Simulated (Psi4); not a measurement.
# A workflow on BF3 (boron trifluoride)

Wanted: a structure relaxation (r2SCAN/6-31G), then vibrational wavenumbers, then the energy (SCS-MP2/aug-cc-pVDZ) of BF3 (boron trifluoride). 

The results are computed with Psi4 1.11.

## Step 1: Starting point

BF3: 4 atoms, total charge 0, spin state singlet. SMILES: `FB(F)F`. Geometry: relaxed at GFN2-xTB. The run starts from this shape.

Bond lengths: B1–F2 1.301 Å, B1–F3 1.301 Å, B1–F4 1.301 Å. Angles: F2–B1–F3 120.0°, F2–B1–F4 120.0°, F3–B1–F4 120.0°.

## Step 2: A structure relaxation at r2SCAN/6-31G (density fitting) (run 1)

The input, input.inp:

```
memory 1.6 GB

molecule {
  0 1
  B      0.000110     0.000040    -0.000210
  F      1.300290    -0.027650     0.013460
  F     -0.626240     1.139760    -0.017260
  F     -0.674160    -1.112140     0.004010
}

set geom_maxiter 60

E, wfn = optimize('r2scan/6-31G', return_wfn=True)
```

The run is started by

```console
$ psi4 -n 1 input.inp input.out
```

input.out:

```text
Psi4 1.11 release

gradient() will perform analytic gradient computation.

   => Loading Basis Set <=

    Name: 6-31G
    Role: ORBITAL
    Keyword: BASIS

         ---------------------------------------------------------
                                   SCF
                              RKS Reference
                        1 Threads,   1525 MiB Core
         ---------------------------------------------------------

  ==> Geometry <==

    Molecular point group: c1
    Full point group: C1

    Geometry (in Angstrom), charge = 0, multiplicity = 1:

       Center              X                  Y                   Z               Mass
    ------------   -----------------  -----------------  -----------------  -----------------
         B            0.000122922683     0.000041905460    -0.000234670576    11.009305360000
         F            1.300302922683    -0.027648094540     0.013435329424    18.998403162730
         F           -0.626227077317     1.139761905460    -0.017284670576    18.998403162730
         F           -0.674147077317    -1.112138094540     0.003985329424    18.998403162730

  Running in c1 symmetry.

  Rotational constants: A =      0.34977  B =      0.34965  C =      0.17486 [cm^-1]
  Rotational constants: A =  10485.85237  B =  10482.24949  C =   5242.02539 [MHz]
  Nuclear repulsion =  112.011173961466355

  Charge       = 0
  Multiplicity = 1
  Electrons    = 32
  Nalpha       = 16
  Nbeta        = 16

  ==> Algorithm <==

  SCF Algorithm Type is DF.
  DIIS enabled.
  MOM disabled.
  Fractional occupation disabled.
  Guess Type is SAD.
  Energy threshold   = 1.00e-08
  Density threshold  = 1.00e-08
  Integral threshold = 1.00e-12

  ==> Primary Basis <==

  Basis Set: 6-31G
    Blend: 6-31G
    Number of shells: 20
    Number of basis functions: 36
    Number of Cartesian functions: 36
    Spherical Harmonics?: false
    Max angular momentum: 1

  ==> DFT Potential <==

   => LibXC <=

    Version 7.1.2

   => Composite Functional: R2SCAN <=

    r2SCAN Meta-GGA XC Functional  (0.1021/acs.jpclett.0c02405)

    Deriv               =              1
    GGA                 =           TRUE
    Meta                =           TRUE

    Exchange Hybrid     =          FALSE
    MP2 Hybrid          =          FALSE

   => Exchange Functionals <=

    1.0000   XC_MGGA_X_R2SCAN

   => Correlation Functionals <=

    1.0000   XC_MGGA_C_R2SCAN

   => LibXC Density Thresholds  <==

    XC_MGGA_C_R2SCAN:  1.00E-15
    XC_MGGA_X_R2SCAN:  1.00E-11

   => Molecular Quadrature <=

    Radial Scheme          =       TREUTLER
    Pruning Scheme         =           NONE
    Nuclear Scheme         =       TREUTLER

    Blocking Scheme        =         OCTREE
    BS radius alpha        =              1
    Pruning alpha          =              1
    Radial Points          =             75
    Spherical Points       =            302
    Total Points           =          86726
    Total Blocks           =            720
    Max Points             =            256
    Max Functions          =             35
    Weights Tolerance      =       1.00E-15

   => Loading Basis Set <=

    Name: (6-31G AUX)
    Role: JKFIT
    Keyword: DF_BASIS_SCF

  ==> Integral Setup <==

  DFHelper Memory: AOs need 0.004 GiB; user supplied 0.918 GiB.
  SCF_SUBTYPE=INCORE selected. In-core MEM_DF algorithm will be used.
  Using in-core AOs.

  ==> MemDFJK: Density-Fitted J/K Matrices <==

    J tasked:                   Yes
    K tasked:                    No
    wK tasked:                   No
    Memory [MiB]:               939
    Algorithm:                 Core
    Schwarz Cutoff:           1E-12
    Mask sparsity (%):       0.4630
    Fitting Condition:        1E-10

   => Auxiliary Basis Set <=

  Basis Set: (6-31G AUX)
    Blend: CC-PVDZ-JKFIT
    Number of shells: 96
    Number of basis functions: 324
    Number of Cartesian functions: 324
    Spherical Harmonics?: false
    Max angular momentum: 3

  Cached 100.0% of DFT collocation blocks in 0.200 [GiB].

  Minimum eigenvalue in the overlap matrix is 5.3102004616E-02.
  Reciprocal condition number of the overlap matrix is 1.5292824926E-02.
    Using symmetric orthogonalization.

  ==> Pre-Iterations <==

  SCF Guess: Superposition of Atomic Densities via on-the-fly atomic UHF (no occupation information).

   -------------------------
    Irrep   Nso     Nmo
   -------------------------
     A         36      36
   -------------------------
    Total      36      36
   -------------------------

  ==> Iterations <==

                           Total Energy        Delta E     RMS |[F,P]|

   @DF-RKS iter SAD:  -324.03125120098417   -3.24031e+02   0.00000e+00
   @DF-RKS iter   1:  -324.23888423547362   -2.07633e-01   1.45903e-02 ADIIS/DIIS
   @DF-RKS iter   2:  -324.13558794173633    1.03296e-01   2.14729e-02 ADIIS/DIIS
   @DF-RKS iter   3:  -324.32384216262324   -1.88254e-01   6.48961e-04 ADIIS/DIIS
   @DF-RKS iter   4:  -324.32402770853963   -1.85546e-04   6.50398e-05 DIIS
   @DF-RKS iter   5:  -324.32403041010980   -2.70157e-06   4.32233e-06 DIIS
   @DF-RKS iter   6:  -324.32403041572070   -5.61090e-09   2.01428e-06 DIIS
   @DF-RKS iter   7:  -324.32403041739838   -1.67768e-09   2.63917e-07 DIIS
   @DF-RKS iter   8:  -324.32403041742828   -2.98996e-11   2.56466e-09 DIIS
  Energy and wave function converged.

  ==> Post-Iterations <==

   Electrons on quadrature grid:
      Ntotal   =   31.9999909171 ; deviation = -9.083e-06

    Orbital Energies [Eh]
    ---------------------

    Doubly Occupied:

[... 28 lines left out ...]
    One-Electron Energy =                -673.0637565360639201
[... 4 lines left out ...]
    Total Energy =                       -324.3240304174282755
[... 135 lines left out ...]
	                                 ==> Convergence Check <==
[... 143 lines left out ...]
                           Total Energy        Delta E     RMS |[F,P]|
[... 5 lines left out ...]
   @DF-RKS iter   4:  -324.33107443630263   -4.58504e-06   6.97293e-06 DIIS
[... 10 lines left out ...]
    Final Occupation by Irrep:
[... 12 lines left out ...]
    DFT Exchange-Correlation Energy =     -35.3896451532507328
[... 18 lines left out ...]
 Dipole Y            :          0.0000765           -0.0000244            0.0000520
[... 95 lines left out ...]
	   Step    Total Energy     Delta E     Max Force     RMS Force      Max Disp      RMS Disp
[... 102 lines left out ...]
   @DF-RKS iter   1:  -324.33121469098307   -1.40577e-02   1.15805e-04 ADIIS/DIIS
[... 4 lines left out ...]
   @DF-RKS iter   6:  -324.33122510814633   -1.27335e-09   6.49575e-08 DIIS
[... 18 lines left out ...]
    Nuclear Repulsion Energy =            107.8489950124311889
[... 4 lines left out ...]
    VV10 Nonlocal Energy =                  0.0000000000000000
[... 59 lines left out ...]
    Weights Tolerance      =       1.00E-15
[... 121 lines left out ...]
    Weights Tolerance      =       1.00E-15
[... 24 lines left out ...]
   @DF-RKS iter   3:  -324.32512478283695   -2.30469e-05   3.18622e-05 DIIS
[... 4 lines left out ...]
  Energy and wave function converged.
[... 18 lines left out ...]
    Two-Electron Energy =                 268.1966380310439604
[... 18 lines left out ...]
 Dipole X            :         -0.0050575            0.0007152           -0.0043423
[... 91 lines left out ...]
	Measures of convergence in internal coordinates in au.
[... 95 lines left out ...]
   @DF-RKS iter   0:  -324.33009291272487   -3.24330e+02   2.29891e-03
[... 4 lines left out ...]
   @DF-RKS iter   5:  -324.32915257610716   -1.69854e-09   2.05260e-06 DIIS
[... 15 lines left out ...]
  @DF-RKS Final Energy:  -324.32915257791410
[... 7 lines left out ...]
    Empirical Dispersion Energy =           0.0000000000000000
[... 18 lines left out ...]
 Dipole Z            :          0.2070106           -0.0318286            0.1751820
[... 96 lines left out ...]
	  Convergence Criteria     1.00e-06 *    3.00e-04 *             o    1.20e-03 *             o
[... 90 lines left out ...]
   @DF-RKS iter   2:  -324.33122506624392   -2.75209e-07   6.77599e-05 DIIS
[... 4 lines left out ...]
   @DF-RKS iter   7:  -324.33122697368952   -7.95808e-12   2.65496e-09 DIIS
[... 18 lines left out ...]
    One-Electron Energy =                -664.6998112352382577
[... 4 lines left out ...]
    Total Energy =                       -324.3312269736895246
[... 104 lines left out ...]
	                                 ==> Convergence Check <==
[... 95 lines left out ...]
                           Total Energy        Delta E     RMS |[F,P]|
[... 5 lines left out ...]
   @DF-RKS iter   4:  -324.33127706741834   -6.02137e-09   7.71287e-07 DIIS
[... 10 lines left out ...]
    Final Occupation by Irrep:
[... 12 lines left out ...]
    DFT Exchange-Correlation Energy =     -35.3748610068182856
[... 18 lines left out ...]
 Dipole Y            :         -0.0001974            0.0000239           -0.0001734
[... 95 lines left out ...]
	   Step    Total Energy     Delta E     Max Force     RMS Force      Max Disp      RMS Disp
[... 91 lines left out ...]
   @DF-RKS iter   1:  -324.33124969732313   -1.07600e-06   4.08738e-06 DIIS
[... 4 lines left out ...]
  Energy and wave function converged.
[... 18 lines left out ...]
    Virtual:

      17A     -0.025765    18A      0.042542    19A      0.227127
      20A      0.227528    21A      0.367546    22A      0.471864
      23A      0.472005    24A      0.492495    25A      1.139606
      26A      1.139846    27A      1.154367    28A      1.154732
      29A      1.231378    30A      1.299696    31A      1.387385
      32A      1.410176    33A      1.410567    34A      1.944954
      35A      2.078865    36A      2.079129

    Final Occupation by Irrep:
              A
    DOCC [    16 ]
    NA   [    16 ]
    NB   [    16 ]

  @DF-RKS Final Energy:  -324.33124970448478

   => Energetics <=

    Nuclear Repulsion Energy =            107.7456507093643125
    One-Electron Energy =                -664.7533744570089311
    Two-Electron Energy =                 268.0512989786083153
    DFT Exchange-Correlation Energy =     -35.3748249354485154
    Empirical Dispersion Energy =           0.0000000000000000
    VV10 Nonlocal Energy =                  0.0000000000000000
    Total Energy =                       -324.3312497044847760

Computation Completed

Properties will be evaluated at   0.000000,   0.000000,   0.000000 [a0]

Properties computed using the SCF density matrix

 Multipole Moments:

 ------------------------------------------------------------------------------------
     Multipole            Electronic (a.u.)      Nuclear  (a.u.)        Total (a.u.)
 ------------------------------------------------------------------------------------

 L = 1.  Multiply by 2.5417464519 to convert [e a0] to [Debye]
 Dipole X            :         -0.0010589            0.0001428           -0.0009160
 Dipole Y            :          0.0003833           -0.0000580            0.0003253
 Dipole Z            :          0.0003478           -0.0000536            0.0002942
 Magnitude           :                                                    0.0010156

 ------------------------------------------------------------------------------------

	total time  =          3 seconds =       0.05 minutes

         ------------------------------------------------------------
                                   SCF GRAD
         ------------------------------------------------------------

  ==> Geometry <==

    Molecular point group: c1
    Full point group: C1

    Geometry (in Angstrom), charge = 0, multiplicity = 1:

       Center              X                  Y                   Z               Mass
    ------------   -----------------  -----------------  -----------------  -----------------
         B           -0.000350963853     0.000142538488     0.000131812451    11.009305360000
         F            1.351251866051    -0.028924905849     0.013910235693    18.998403162730
         F           -0.650757173691     1.185483723725    -0.018055250758    18.998403162730
         F           -0.700291313782    -1.156641416910     0.004068631618    18.998403162730

  Nuclear repulsion =  107.745650709364313

   => Molecular Quadrature <=

    Radial Scheme          =       TREUTLER
    Pruning Scheme         =           NONE
    Nuclear Scheme         =       TREUTLER

    Blocking Scheme        =         OCTREE
    BS radius alpha        =              1
    Pruning alpha          =              1
    Radial Points          =             75
    Spherical Points       =            302
    Total Points           =          86787
    Total Blocks           =            713
    Max Points             =            255
    Max Functions          =             35
    Weights Tolerance      =       1.00E-15

  -Total Gradient:
     Atom            X                  Y                   Z
    ------   -----------------  -----------------  -----------------
       1       -0.000030319281    -0.000019310399     0.000041325933
       2       -0.000040186654     0.000024837734    -0.000014886310
       3       -0.000140911496     0.000177528914    -0.000017198357
       4       -0.000005290306     0.000252798860    -0.000015233392

	total time  =          1 seconds =       0.02 minutes

    			-----------------------------------------

    			 OPTKING 3.0: for geometry optimizations

    			        with contributions from

    			-----------------------------------------

	                            ===> Fragment 1 <==

	 Z (Atomic Numbers)          Masses                          Geom
	       5.000000            11.009305         -0.00066323  0.00026936  0.00024909
	       9.000000            18.998403          2.55349595 -0.05466015  0.02628654
	       9.000000            18.998403         -1.22975283  2.24023956 -0.03411948
	       9.000000            18.998403         -1.32335879 -2.18573550  0.00768860

	 - Coordinate -           - BOHR/RAD -       - ANG/DEG -
	 R(1,2)           =         2.554882           1.351986
	 R(1,3)           =         2.555251           1.352181
	 R(1,4)           =         2.555033           1.352065
[... 5 lines of this table left out ...]
	 O(4,1,2,3)       =        -0.000362          -0.020737

	        --- Internal Coordinate Step in ANG or DEG, aJ/ANG or AJ/DEG ---
	-------------------------------------------------------------------------------
	           Coordinate      Previous         Force          Change          New
	           ----------      --------        ------          ------        ------
	               R(1,2)       1.35199       -0.00013       -0.00003       1.35196
	               R(1,3)       1.35218       -0.00084       -0.00007       1.35211
	               R(1,4)       1.35207        0.00122        0.00012       1.35219
[... 5 lines of this table left out ...]
	           O(4,1,2,3)      -0.02074        0.00000        0.02001      -0.00072
	-------------------------------------------------------------------------------

	                                 ==> Convergence Check <==

	Measures of convergence in internal coordinates in au.

	Criteria marked as inactive (o), active & met (*), and active & unmet ( ).

	----------------------------------------------------------------------------------------------
	   Step    Total Energy     Delta E     Max Force     RMS Force      Max Disp      RMS Disp
	----------------------------------------------------------------------------------------------
	  Convergence Criteria     1.00e-06 *    3.00e-04 *             o    1.20e-03 *             o
	----------------------------------------------------------------------------------------------
	     8    -324.33124970    2.74e-05      1.48e-04 *    7.51e-05 o    4.98e-04 *    3.13e-04 o  ~
	----------------------------------------------------------------------------------------------

Next Geometry in Ang
	Fragment 1 (Ang)

	    B  -0.0004641128   0.0000906319   0.0000130696
	    F   1.3511165254  -0.0287201262   0.0139462229
	    F  -0.6504704029   1.1855716535  -0.0180138137
	    F  -0.7003295950  -1.1568822198   0.0041099502

    Final optimized geometry and variables:
    Molecular point group: c1
    Full point group: C1

    Geometry (in Angstrom), charge = 0, multiplicity = 1:

    B           -0.000350963853     0.000142538488     0.000131812451
    F            1.351251866051    -0.028924905849     0.013910235693
    F           -0.650757173691     1.185483723725    -0.018055250758
    F           -0.700291313782    -1.156641416910     0.004068631618

    Psi4 run time: 0:00:34.89

[set-up sections that repeat, and orbital energies of the middle runs, are left out above]
```

Standard output:

```text
Optimizer: Optimization complete!
```

It took 37 s on 1 thread of AMD EPYC 7R43 (Zen 3), shared host; peak memory 0.43 GiB.

Step by step:

```csv
step,energy from the first frame kept (eV),largest force (eV/Å)
0,0.0000,2.7944
1,-0.1917,0.4685
2,-0.1958,0.1865
3,-0.0298,2.0977
4,-0.1394,1.2273
5,-0.1958,0.1781
6,-0.1972,0.0253
7,-0.1964,0.0130
```

After the run. Bond lengths: B1–F2 1.352 Å, B1–F3 1.352 Å, B1–F4 1.352 Å. Angles: F2–B1–F3 120.0°, F2–B1–F4 119.9°, F3–B1–F4 120.1°.

(Part 1 of 2 ends here.)
